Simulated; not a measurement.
# Ga7Si: random occupations of a lattice

This session takes Ga7Si and sets out to see how the arrangement of the elements on one lattice changes energy, volume and gap.

Program: an electronic-structure code. Level of theory: DFT PBE, scalar-relativistic, plane waves, PAW. These are calculated values, not measurements.

## 1. The structure to begin with

The cell holds 16 atoms (Ga14Si2): a = 5.985 Å, b = 5.985 Å, c = 9.575 Å, α = 90.00°, β = 90.00°, γ = 120.00°.

The sites of an ideal hcp lattice, at a guessed lattice constant, take 2 Si, 14 Ga (sublattices apart by semicolons), with a shake of 0.02 Å. Warren-Cowley parameters of the first shell (negative: unlike neighbours preferred): Ga-Si -0.05. In a cell this small the draw can fall short of the order aimed at.

Structure file:

```
Si Ga
1.0
     2.99230   -5.18282    0.00000
     2.99230    5.18282    0.00000
     0.00000    0.00000    9.57536
Si Ga
2 14
Direct
  0.83410 0.66934 0.12780
  0.66220 0.82927 0.37389
  0.33528 0.16704 0.12114
  0.33160 0.16207 0.62690
  0.83489 0.16818 0.12625
  0.83760 0.16809 0.62767
  0.34033 0.67143 0.12402
  0.33302 0.66687 0.62425
  0.82956 0.66403 0.62555
  0.66337 0.33187 0.37797
  0.66959 0.33788 0.87531
  0.16264 0.33216 0.37371
  0.16525 0.32596 0.87163
  0.66726 0.83113 0.87095
  0.17037 0.83860 0.37534
  0.16581 0.83776 0.87616
```

## 2. Relaxation without symmetry, coarse mesh

Cell and atoms move without symmetry, on a coarse mesh with loose thresholds.

The input, input.yaml:

```yaml
crystal:
  lattice:
    - [2.99230104, -5.1828174, 0.0]
    - [2.99230104, 5.1828174, 0.0]
    - [0.0, 0.0, 9.57536332]
  atoms:
    - { symbol: Si, position: [0.8340996827, 0.669344968, 0.1277953456] }
    - { symbol: Si, position: [0.6621976804, 0.8292711437, 0.373889244] }
    - { symbol: Ga, position: [0.3352764578, 0.1670373366, 0.1211389711] }
    - { symbol: Ga, position: [0.3315958229, 0.1620738543, 0.6269040194] }
    - { symbol: Ga, position: [0.8348933389, 0.1681797349, 0.1262478516] }
    - { symbol: Ga, position: [0.8375986116, 0.1680886267, 0.627668616] }
    - { symbol: Ga, position: [0.340332304, 0.671431764, 0.1240246941] }
    - { symbol: Ga, position: [0.3330164764, 0.6668746271, 0.6242504032] }
    - { symbol: Ga, position: [0.8295554843, 0.6640307431, 0.625549893] }
    - { symbol: Ga, position: [0.6633724616, 0.3318728212, 0.3779697065] }
    - { symbol: Ga, position: [0.6695869567, 0.3378834708, 0.8753149901] }
    - { symbol: Ga, position: [0.162640587, 0.3321566591, 0.3737061107] }
    - { symbol: Ga, position: [0.1652502749, 0.3259596869, 0.8716290283] }
    - { symbol: Ga, position: [0.6672594486, 0.8311255671, 0.8709495708] }
    - { symbol: Ga, position: [0.1703744015, 0.8385981389, 0.37533605] }
    - { symbol: Ga, position: [0.1658077449, 0.8377626885, 0.8761621367] }
  symmetry: { detect: false }
basis:
  ecutwfc: 420
kpoints:
  mp_grid: { grid: [3, 3, 2], shift: [0.0, 0.0, 0.5] }
hamiltonian:
  xc: pbe
scf:
  occupations: { method: gaussian, width: 0.1 }
  lower_state_search: "off"
output:
  forces: true
  stress: true
  eigenvalues: true
relax:
  adjacent_minimum: "off"
  f_tol: 0.04
  max_steps: 50
  cell: { stress_tol: 0.3 }
```

Run with:

```console
dft run input.yaml --threads 4 --pin off --max-ram 9216MiB --backend cpu --events-out ev --progress --plain --runs-dir out
```

Log, shortened:

```text
Warning: RAYON_NUM_THREADS=4 ignored (pool sized by the plan → 4); use --threads N
[...]
Pseudopotentials: kind: paw
Pseudopotential: Si, paw, valence charge 4, recommended cutoff 420 eV (normal), Si.paw
Pseudopotential: Ga, paw, valence charge 13, recommended cutoff 420 eV (normal), Ga.paw
Functional definition: PBE
[...]
Crystal: 16 atoms, lattice volume = 297.000 Å³
Basis set: ecut = 420 eV, 5775 PW (Γ), exchange–correlation on 90×90×144 points (8 copies of the dense FFT grid, shifted against one another)
Bands: 114, of which v1, the nominal top of the filled ones, is band 95 counted from 1 (94 counted from 0)
Symmetry: 1 space group operations
k-points: 9 of 18 (time reversal used)
[...]
relax step  18: F+E_penalty+E_count = -54233.21980310 eV  Δ(F+E_penalty+E_count) = +3.075e-3 eV  max|allowed force component| = 7.273e-2 eV/Å  Δτ_max = 0.0627 Å  P = -0.066 GPa  Ω = 295.406 Å³  energy of the carried Pulay correction = +4.711e-4 eV  (6 SCF iters, dr2 threshold 7.86e-7 eV, [...]
relax step  19: F+E_penalty+E_count = -54233.23209808 eV  Δ(F+E_penalty+E_count) = -9.220e-3 eV  max|allowed force component| = 2.045e-2 eV/Å  Δτ_max = 0.0304 Å  P = -0.026 GPa  Ω = 294.953 Å³  energy of the carried Pulay correction = +6.051e-4 eV  (8 SCF iters, accepted)
[...]
SCF iter   1: F=—  HF=-54233.226590 eV  |F-HF|=—  |Δ(HF+E_count)|=         —  Δρ=6.14e-4  dr2=2.42e-5  ethr=5.78e-7  ⟨swp⟩=2.6  Hψ=5740  notcnv=0
```

## 3. More of the same log: elements placed on the hcp lattice at random

The log, continued:

```text
preconditioner: auto → Resta (q_TF=auto, 2.535 Å⁻¹)  ε∞=5.0  [insulator: Δε(μ)=0.150 eV  Ē_g=14.838 eV  σ=0.100 eV  W_gap=0.71  n_scr=86 (ndim 8)  ℏωp=29.8 eV  f_vac=0.000  D(μ)=1.85/eV (n_scr^D=2)  ε∞_Penn≈5.0]
SCF iter   2: F=—  HF=-54233.230156 eV  |F-HF|=—  |Δ(HF+E_count)|=   3.57e-3  Δρ=3.11e-4  dr2=6.55e-6  ethr=1.28e-8  ⟨swp⟩=1.0  Hψ=1026  notcnv=0
SCF iter   3: F=—  HF=-54233.231444 eV  |F-HF|=—  |Δ(HF+E_count)|=   1.29e-3  Δρ=1.87e-5  dr2=1.48e-7  ethr=3.45e-9  ⟨swp⟩=2.8  Hψ=1888  notcnv=0
SCF iter   4: F=-54233.231447 eV  HF=-54233.231447 eV  |F-HF|=6.55e-10  |Δ(HF+E_count)|=   2.97e-6  Δρ=1.29e-6  dr2=4.56e-9  ethr=3.03e-12  ⟨swp⟩=4.2  Hψ=5042  notcnv=0
SCF 20 converged in 4 iterations: F = -54233.231447 eV  dr2 = 4.56e-9
relax step  20: F+E_penalty+E_count = -54233.23144694 eV  Δ(F+E_penalty+E_count) = +6.511e-4 eV  max|allowed force component| = 2.041e-2 eV/Å  Δτ_max = 0.0000 Å  P = -0.024 GPa  Ω = 294.953 Å³  stress off target by 2.68e-1 GPa  SCF on the basis re-selected at this cell (its energy is not comparable with the rows above)  (4 SCF iters)
basis re-selected at this cell: Δ(F+E_penalty+E_count) = +6.511e-4 eV, ΔP = +0.002 GPa vs the last step (what re-selecting the basis moved, of the pressure what is left beyond the Pulay correction that the steps carried, after the strain that the cell walked since its last selection, with what the two solves' SCF thresholds leave and, on support functions, any second-order correction that the steps lacked; it is no measure of the basis error at this ecutwfc). The dense FFT grid was sized anew with the basis: this SCF ran on 40×40×72 points, the steps before it on 45×45×72, so part of this shift can come from that change (see relax.cell in the input reference). This SCF's stress stands 2.68e-1 GPa from its target on what of the cell is left free (relax.cell.stress_tol is 3.00e-1 GPa) and its largest allowed force component is 2.04e-2 eV/Å (relax.f_tol is 4.00e-2 eV/Å): within both
SCF converged after 4 iterations
Free energy (F): -54233.231447 eV
Harris-Foulkes:  -54233.231447 eV  (|F-HF|=6.55e-10)
Internal energy: -54233.222206 eV  (E = F + TS)
E sigma→0 (E₀):  -54233.226826 eV
Entropy (-TS):   -0.009241 eV (-0.578 meV/atom)
Fermi energy:    9.536754 eV
--- Per-component energies (eV) ---
  E_band       = -457.493988
  E_kinetic    = 1682.039588
  E_local      = -26313.522447  (includes V_loc(G=0)·N_el)
  E_nonlocal   = 5962.638896
  E_hartree    = 12401.259317
  E_xc         = -1082.329827
  E_vxc        = -908.085799  (∫ρ·V_xc dr)
  E_paw        = -28821.754539  (= ΣΔE_a)
  E_vpaw       = -5683.093574  (= ΣTr[D̂ρ^β])
  E_aug_tail   = -0.001623  (compensation charges beyond the density's cutoff)
  E_ewald      = -18061.551570
  E_smearing   = -0.009241  (= −TS)
  E_closure    = -0.000000  (closes the sum)
  Σ components = -54233.231447   (vs F -54233.231447, Δ=0.00e0)
--- Forces (eV/Å), atoms counted from 1 ---
  atom   1  Si     0.01240062    -0.00731994     0.00517711
  atom   2  Si    -0.01269776     0.00039137    -0.00715866
  atom   3  Ga     0.00009706     0.02041213    -0.00773449
  atom   4  Ga    -0.00563755     0.00704277    -0.01089965
  atom   5  Ga    -0.00006093     0.01511657    -0.01264922
  atom   6  Ga     0.01270544     0.00046735    -0.00382903
  atom   7  Ga    -0.01114636    -0.01231584     0.00121078
  atom   8  Ga    -0.00139873     0.01248546    -0.00915150
  atom   9  Ga    -0.00333154    -0.00901202    -0.01131744
  atom  10  Ga     0.00037853    -0.01269391     0.01343203
  atom  11  Ga    -0.00984265     0.00063884     0.00206120
  atom  12  Ga    -0.00072349    -0.01340934     0.00586500
  atom  13  Ga     0.01006296    -0.01028758     0.01101337
  atom  14  Ga     0.00035342     0.01109035     0.01475720
  atom  15  Ga     0.00925620     0.01091843    -0.00283113
  atom  16  Ga    -0.00041498    -0.01352471     0.01205512
  max |Σ_I F_I| component: 6.95e-7 eV/Å
--- Stress (GPa, compression-positive) ---
        0.075997      -0.085252       0.048522
       -0.085252      -0.131714       0.155440
        0.048522       0.155440      -0.015999
  P = ⅓ Tr σ = -0.0239 GPa (-0.239 kbar)
--- Band table (eV; the first three rows and the last of 9) ---
  k-point 0: bands = ["-5.3297", "-5.3231", "-5.3214", "-5.2975", "-5.2886", "-5.2850", "-5.2798", "-5.2776", "-5.2730", "-5.2650", "-5.2616", "-5.2585", "-5.2556", "-5.2486", "-5.2431", "-5.2365", "-5.2296", "-5.2254", "-5.2208", "-5.2147", "-5.2048", "-5.1990", "-5.1801", "-5.1705", "-5.1655", "-5.1588", "-5.1492", "-5.1417", "-5.1384", "-5.1315", "-5.1228", "-5.1065", "-5.0984", "-5.0932", "-5.0841", "-5.0766", "-5.0704", "-5.0664", "-5.0606", "-5.0504", "-5.0475", "-5.0352", "-5.0308", "-5.0242", "-5.0135", "-5.0084", "-5.0032", "-4.9998", "-4.9962", "-4.9922", "-4.9865", "-4.9818", "-4.9769", "-4.9755", "-4.9576", "-4.9526", "-4.9429", "-4.9340", "-4.9281", "-4.9262", "-4.9207", "-4.9183", "-4.9154", "-4.9134", "-4.9093", "-4.9048", "-4.8992", "-4.8938", "-4.8826", "-4.8707", "-1.6835", "-0.7790", "0.7225", "2.8663", "3.4804", "3.9660", "4.2198", "4.4067", "4.5352", "4.5947", "5.0890", "5.1723", "5.2919", "5.4473", "5.4752", "5.5878", "6.1942", "6.6637", "6.7144", "6.7691", "6.8640", "6.9609", "7.1359", "8.4480", "8.8224", "8.8749", "8.9873", "9.0975", "9.3421", "10.1818", "11.5041", "11.9042", "12.1598", "12.3105", "12.4121", "12.8685", "14.4543", "14.6982", "14.9900", "15.1052", "15.2555", "15.5814", "15.6660", "15.8498"]
  k-point 1: bands = ["-5.3031", "-5.2948", "-5.2734", "-5.2643", "-5.2542", "-5.2478", "-5.2454", "-5.2428", "-5.2391", "-5.2322", "-5.2309", "-5.2249", "-5.2203", "-5.2171", "-5.2078", "-5.2046", "-5.1996", "-5.1904", "-5.1856", "-5.1808", "-5.1797", "-5.1735", "-5.1684", "-5.1643", "-5.1548", "-5.1518", "-5.1443", "-5.1333", "-5.1296", "-5.1176", "-5.1125", "-5.1077", "-5.1024", "-5.1004", "-5.0922", "-5.0863", "-5.0831", "-5.0788", "-5.0764", "-5.0697", "-5.0647", "-5.0602", "-5.0541", "-5.0458", "-5.0419", "-5.0291", "-5.0251", "-5.0192", "-5.0132", "-5.0042", "-5.0022", "-4.9983", "-4.9946", "-4.9925", "-4.9835", "-4.9797", "-4.9735", "-4.9701", "-4.9687", "-4.9633", "-4.9618", "-4.9576", "-4.9531", "-4.9481", "-4.9362", "-4.9281", "-4.9250", "-4.9090", "-4.8926", "-4.8752", "-1.0699", "-0.1253", "0.9335", "1.4020", "1.8218", "2.8903", "3.0235", "3.4735", "3.6713", "3.9446", "4.0112", "5.1348", "5.4457", "5.6054", "6.7724", "6.9352", "7.0264", "7.3954", "7.6993", "8.0613", "8.2102", "8.7289", "8.8532", "9.1374", "9.1930", "10.1808", "10.6119", "10.8340", "11.1085", "11.2227", "11.2845", "11.3394", "11.4878", "11.7381", "12.1287", "12.1578", "12.3052", "13.0064", "13.2381", "13.6865", "13.8825", "14.3552", "14.6694", "14.7567"]
  k-point 2: bands = ["-5.2973", "-5.2908", "-5.2728", "-5.2651", "-5.2591", "-5.2525", "-5.2480", "-5.2414", "-5.2361", "-5.2318", "-5.2263", "-5.2235", "-5.2188", "-5.2147", "-5.2090", "-5.2033", "-5.1979", "-5.1935", "-5.1902", "-5.1873", "-5.1854", "-5.1821", "-5.1720", "-5.1668", "-5.1599", "-5.1546", "-5.1411", "-5.1310", "-5.1268", "-5.1173", "-5.1123", "-5.1073", "-5.1002", "-5.0959", "-5.0863", "-5.0834", "-5.0799", "-5.0768", "-5.0743", "-5.0705", "-5.0611", "-5.0544", "-5.0515", "-5.0459", "-5.0391", "-5.0320", "-5.0266", "-5.0165", "-5.0130", "-5.0091", "-5.0041", "-4.9953", "-4.9915", "-4.9891", "-4.9852", "-4.9818", "-4.9764", "-4.9753", "-4.9710", "-4.9659", "-4.9639", "-4.9580", "-4.9519", "-4.9487", "-4.9397", "-4.9296", "-4.9237", "-4.9074", "-4.8931", "-4.8720", "-1.0623", "-0.1599", "0.9443", "1.4438", "1.8806", "2.9015", "2.9602", "3.3885", "3.6030", "3.9193", "4.0419", "5.2176", "5.3757", "5.7693", "6.8270", "6.9599", "7.0645", "7.2428", "7.7574", "7.8901", "8.3032", "8.6630", "8.9501", "9.1600", "9.6941", "9.8819", "10.3375", "10.8232", "10.8709", "10.9434", "11.1788", "11.2187", "11.3820", "11.7227", "12.3225", "12.5846", "12.7858", "13.1613", "13.2200", "13.4555", "13.6414", "14.4780", "14.5676", "15.0701"]
  k-point 8: bands = ["-5.3126", "-5.2802", "-5.2652", "-5.2646", "-5.2600", "-5.2520", "-5.2481", "-5.2417", "-5.2397", "-5.2350", "-5.2261", "-5.2220", "-5.2174", "-5.2138", "-5.2072", "-5.2045", "-5.2001", "-5.1925", "-5.1835", "-5.1786", "-5.1711", "-5.1680", "-5.1622", "-5.1596", "-5.1517", "-5.1423", "-5.1395", "-5.1318", "-5.1296", "-5.1177", "-5.1142", "-5.1102", "-5.1040", "-5.1009", "-5.0977", "-5.0867", "-5.0824", "-5.0763", "-5.0681", "-5.0639", "-5.0590", "-5.0539", "-5.0508", "-5.0477", "-5.0355", "-5.0275", "-5.0206", "-5.0163", "-5.0102", "-5.0034", "-5.0006", "-4.9957", "-4.9944", "-4.9903", "-4.9871", "-4.9841", "-4.9788", "-4.9759", "-4.9726", "-4.9708", "-4.9660", "-4.9628", "-4.9576", "-4.9503", "-4.9473", "-4.9397", "-4.9212", "-4.9089", "-4.9055", "-4.8993", "-1.0411", "-0.1104", "1.0166", "1.3181", "1.8895", "2.7850", "2.9833", "3.5154", "3.6899", "3.8105", "3.9591", "5.1547", "5.3225", "5.5109", "6.7701", "6.9673", "7.1008", "7.2315", "7.3077", "8.3235", "8.3801", "8.8507", "9.2226", "9.4086", "9.4571", "10.1114", "10.7004", "10.7896", "10.8710", "11.0316", "11.0808", "11.2490", "11.5981", "11.7670", "12.0296", "12.0923", "12.5178", "13.3903", "13.5428", "13.7180", "13.8441", "13.9204", "14.7467", "14.9585"]
--- Relaxed structure (19 steps of the walk, 17 accepted, 1 SCFs on fresh bases) ---
  F+E_penalty+E_count = -54233.23144694 eV   max|allowed force component| = 2.041e-2 eV/Å   (the final SCF, on the basis selected at the relaxed cell)
  cell:  # Å, volume = 294.9535 Å³
    - [2.9465462826122772, -5.027078309742903, -0.03686494250301789]
    - [2.9477590179436133, 5.0277784828173395, 0.05051085568319082]
    - [0.02183346107003533, 0.08071430540924954, 9.954233611842357]
  atoms:
    - { symbol: Si, position: [0.8854908506417011, 0.7732714705218395, 0.14537448947526987] }
    - { symbol: Si, position: [0.6042145436765247, 0.736637910839621, 0.35805890744734337] }
    - { symbol: Ga, position: [0.39616526976158845, 0.2772749751106336, 0.12585072312150278] }
    - { symbol: Ga, position: [0.1516798531441203, 0.03788937308134272, 0.6238048838825312] }
    - { symbol: Ga, position: [0.8957169380717283, 0.2799358932660805, 0.125677443117058] }
    - { symbol: Ga, position: [0.6597315101020492, 0.03743081064975991, 0.6244003041715911] }
    - { symbol: Ga, position: [0.3736700702772037, 0.7796306109715321, 0.11904100125321314] }
    - { symbol: Ga, position: [0.14831556443898394, 0.5370048203196117, 0.6348975447020233] }
    - { symbol: Ga, position: [0.6514781042642931, 0.540355721341655, 0.6091899262609363] }
    - { symbol: Ga, position: [0.6019435225640996, 0.22451575933632273, 0.374607219948203] }
    - { symbol: Ga, position: [0.8467627596750918, 0.45588294275271096, 0.8739184819252055] }
    - { symbol: Ga, position: [0.10660214408256867, 0.230807215162016, 0.3741438027326104] }
    - { symbol: Ga, position: [0.35390614160792144, 0.4572968661915352, 0.8752512108809499] }
    - { symbol: Ga, position: [0.8540861766974416, 0.9528432149866257, 0.8903203223690876] }
    - { symbol: Ga, position: [0.11573034345906305, 0.7237400655311064, 0.3807313029869394] }
    - { symbol: Ga, position: [0.3573639417356218, 0.9571741808376075, 0.8632690668255357] }
```

Wall time 1.9 min (4 threads of Intel Xeon 6975P-C (Granite Rapids), shared host); peak memory 1.1 GiB.

The steps of the relaxation:

```csv
step,energy from step 1 (eV/cell),largest force component (eV/Å),pressure (GPa),volume (Å³)
1,0.0000,0.2033,-0.11,297.00
2,-0.3263,0.0870,-0.31,294.45
3,-0.3460,0.0588,0.08,292.57
4,-0.3547,0.0238,0.01,293.21
5,-0.3624,0.0329,-0.05,293.83
6,-0.3651,0.0278,0.03,293.56
7,-0.3673,0.0196,0.00,293.75
8,-0.3715,0.0274,-0.03,293.92
9,-0.3829,0.0891,-0.01,294.20
10,-0.4292,0.1179,-0.10,294.66
11,-0.5128,0.1175,-0.07,294.54
12,-0.5911,0.1390,-0.01,294.37
13,-0.6588,0.1685,0.10,293.71
14,-0.6620,0.1230,0.16,294.28
15,-0.6964,0.0695,0.07,294.38
16x,-0.5787,0.0783,0.03,295.02
17,-0.7152,0.0402,-0.09,295.26
18x,-0.7121,0.0727,-0.07,295.41
19,-0.7244,0.0204,-0.03,294.95
20,-0.7237,0.0204,-0.02,294.95
```

Step 1 is the start. Step 20 repeats the geometry before on a plane-wave basis chosen anew for that cell, so the energy can jump there without any move; the table keeps such jumps. 2 steps were tried and not accepted (marked x).

| input's cell | before | after | change |
| --- | --- | --- | --- |
| a (Å) | 5.985 | 5.827 | -2.6 % |
| b (Å) | 5.985 | 5.828 | -2.6 % |
| c (Å) | 9.575 | 9.955 | +4.0 % |
| α (°) | 90.00 | 89.04 | -0.96° |
| β (°) | 90.00 | 90.70 | +0.70° |
| γ (°) | 120.00 | 119.24 | -0.76° |
| volume (Å³/atom) | 18.56 | 18.43 | -0.7 % |

The largest move, 0.99 Å, apart from the change of the cell, is shared by several atoms, Ga16 among them.

[end of part 1 of 4]
